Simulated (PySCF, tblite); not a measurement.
**C6H8AsN: geometry, infrared bands and NMR shifts**

Wanted: the infrared bands and NMR shifts of C6H8AsN (`CC#CC[C@@H]([AsH2])C#N`), by calculation.

Programs: tblite 0.8.0 and PySCF 2.14.0, with density-fitted response routines of our own. Each step states its level of theory. These are calculated values for one molecule in the gas phase, unless marked as measured. Atoms count from 0, in the outputs and in this text.

## Step 1: The molecule as given

16 atoms, charge 0, multiplicity 1; geometry from: force field or distance geometry start.

Bonds of the start (Å): C0–C1 1.48, C1–C2 1.21, C2–C3 1.47, C3–C4 1.54, C4–As5 1.95, C4–C6 1.45, C6–N7 1.13, C0–H8 1.09, C0–H9 1.12, C0–H10 1.11, C3–H11 1.11, C3–H12 1.11, C4–H13 1.12, As5–H14 1.56, As5–H15 1.55.

## Step 2: Geometry optimisation with GFN2-xTB

What the job is given:

```
{"job": {"kind": "relax", "xc": "GFN2-xTB", "basis": "xTB"}, "charge": 0, "multiplicity": 1}
C      3.231300     0.348000    -0.737500
C      1.851600    -0.160800    -0.575900
C      0.739700    -0.613500    -0.415800
C     -0.624800    -1.150500    -0.272600
C     -1.420000    -0.244500     0.678700
As    -1.580400     1.575100    -0.000500
C     -2.678100    -0.845700     1.080500
N     -3.655900    -1.305400     1.426800
H      3.463700     0.340400    -1.804300
H      3.902600    -0.300400    -0.119300
H      3.309100     1.392600    -0.357900
H     -0.581000    -2.150700     0.208000
H     -1.129800    -1.166000    -1.263400
H     -0.770900    -0.192300     1.590000
H     -1.075000     2.560100     1.098100
H     -2.989700     1.922600    -0.546200
```

Run with:

```
OMP_NUM_THREADS=1 python probes_run.py task.json out
```

This one command runs all jobs of the session in turn.

**Question.** This job is followed by: GFN2-xTB harmonic vibrations, gas phase; GIAO PBE0/pcSseg-1 NMR shielding, non-relativistic, gas phase. What will the session give for the following? strongest single infrared mode (GFN2-xTB); zero-point energy (GFN2-xTB); 13C shifts against TMS (PBE0/pcSseg-1); 1H shifts against TMS (PBE0/pcSseg-1, means over atoms taken as alike); 75As shifts against AsH3 (PBE0/pcSseg-1); 15N shifts against NH3 (PBE0/pcSseg-1).

**Answer**, as computed:

```
                                                              quantity                                   value
                             strongest single infrared mode (GFN2-xTB)                   1935 cm⁻¹, 810 km/mol
                                          zero-point energy (GFN2-xTB)                           71.4 kcal/mol
                                13C shifts against TMS (PBE0/pcSseg-1)  127.0, 90.3, 82.7, 26.0, 20.1, 4.7 ppm
1H shifts against TMS (PBE0/pcSseg-1, means over atoms taken as alike)        3.71, 3.02, 2.48, 2.29, 2.00 ppm
                              75As shifts against AsH3 (PBE0/pcSseg-1)                                 417 ppm
                                15N shifts against NH3 (PBE0/pcSseg-1)                               303.8 ppm
```

**Reading.** The optimisation took 91 steps and gained 1.247 eV; among the close pairs (by a distance rule), C4–As5 changed most, from 1.949 to 2.021 Å. No mode is imaginary among the 42: a minimum at this level. The strongest single mode, at 1935 cm⁻¹, moves mainly H15. GFN2-xTB is a fitted tight-binding method: band positions and strengths are rough. Its intensities can rank the bands wrongly. At PBE0/pcSseg-1: The largest span, 583 ppm, is at As5, where the paramagnetic term is -1302 ppm. Spin-orbit coupling is left out, which matters for shieldings and couplings at and beside the heavy atoms.

Wall-clock times with 16 atoms in the input: PBE0/pcSseg-1 NMR shielding in PySCF, 38 s, on one thread of Arm Neoverse V1. The hosts were shared with other jobs.
